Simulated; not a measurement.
**BH3 (borane) at CAM-B3LYP/6-31G(d) (spherical functions)**

What is the electronic atomisation energy of BH3 (borane) at CAM-B3LYP/6-31G* (spherical functions)? 

The results are computed with an electronic-structure code.

54 further runs of the same task are left out: 54 set aside as unsound or not needed.

## (1) Starting point

The species is BH3 (4 atoms), meant as a singlet with charge 0. SMILES: `B`. Geometry: relaxed at PBE0-D4/def2-TZVP.

Bond lengths: B1–H2 1.193 Å, B1–H3 1.193 Å, B1–H4 1.193 Å. Angles: H2–B1–H3 120.0°, H2–B1–H4 120.0°, H3–B1–H4 120.0°.

## (2) The energy at CAM-B3LYP/6-31G(d) (spherical functions)

Contents of in.yaml:

```yaml
crystal:
  periodic: [false, false, false]
  atoms:
    - {symbol: B, position_ang: [0.013900, -0.015100, -0.005100]}
    - {symbol: H, position_ang: [0.982200, 0.381700, 0.568800]}
    - {symbol: H, position_ang: [-0.276200, -1.171800, 0.043000]}
    - {symbol: H, position_ang: [-0.664400, 0.744900, -0.626900]}
basis:
  gaussian:
    orbitals: 6-31G_st_-spherical.json
hamiltonian:
  xc: {name: CAM-B3LYP}
accuracy: high
```

The basis set 6-31G* is read from a file made from the Basis Set Exchange's data (not shown).

Run with:

```bash
$ dft run in.yaml --threads 1 --pin off --max-ram 2610MiB --events-out events.jsonl --progress --plain --runs-dir runs
```

Log:

```text
Warning: RAYON_NUM_THREADS=1 ignored (pool sized by the plan → 1); use --threads N
Functional definition: CAM-B3LYP
  name "CAM-B3LYP"
  parameter alpha = 0.19
  parameter beta = 0.46
  parameter omega = 0.33/bohr
  parameter ac = 0.81
  exchange = (1 - alpha - beta)*b88_x + beta*b88_x_sr(omega) + alpha*exact_x + beta*exact_x_lr(omega)
  correlation = (1 - ac)*vwn5_c + ac*lyp_c
417 factors; integrals over basis functions are off by at most 2.5e-9 eV
164 factors; integrals over basis functions are off by at most 1.6e-9 eV
mean field evaluation 1: about -723.1387 eV, gradient 6.2e0 eV
mean field evaluation 2: about -723.2738 eV, gradient 1.9e0 eV
mean field evaluation 4: about -723.2866 eV, gradient 4.1e-1 eV
mean field evaluation 8: about -723.2817 eV, gradient 2.3e-3 eV
mean field -723.28172701 eV, -26.5801132098 hartree, gradient 3.7e-8 eV, S^2 0.000000; 0 other end points of the search recorded, 0 dependent functions left out
reference -723.28173984 eV, -26.5801136811 hartree; 4, 4 occupied and 16, 16 virtual orbitals, 417 factors
Total energy: -723.28173984 eV, -26.5801136811 hartree
```

It took 0.69 s on 1 thread of Arm Neoverse V1, shared host.

## (3) The B atom, same level

Contents of molecule.yaml:

```yaml
crystal:
  periodic: [false, false, false]
  atoms:
    - symbol: B
      position_ang: [0.000000, 0.000000, 0.000000]
basis:
  gaussian: {orbitals: 6-31G_st_-spherical.json}
magnetization: {spin_polarized: true, initial_magnetization: 1}
hamiltonian: {xc: {name: CAM-B3LYP}}
accuracy: high
```

The basis set 6-31G* is read from a file made from the Basis Set Exchange's data (not shown).

Run the same way, it converges to -24.63038 Eh (log not shown).

## (4) The H atom

Contents of input.yaml:

```yaml
crystal:
  periodic: [false, false, false]
  atoms:
    - {symbol: H, position_ang: [0.000000, 0.000000, 0.000000]}
basis:
  gaussian:
    orbitals: "6-31G*"
magnetization:
  spin_polarized: true
  initial_magnetization: 1
accuracy: high
hamiltonian:
  xc: {name: CAM-B3LYP}
```

Run the same way, it converges to -0.49683 Eh (log not shown).

## (5) What came out

At CAM-B3LYP/6-31G* (spherical functions):

```
                     quantity         value
       molecule: total energy  -26.58011 Eh
         B atom: total energy  -24.63038 Eh
                 B atom: ⟨S²⟩         0.752
         H atom: total energy   -0.49683 Eh
                 H atom: ⟨S²⟩         0.750
electronic atomisation energy     12.497 eV
```

**Reading.** Taking the molecule apart into free atoms costs 12.50 eV (288 kcal/mol), before zero-point energy and without spin-orbit coupling.
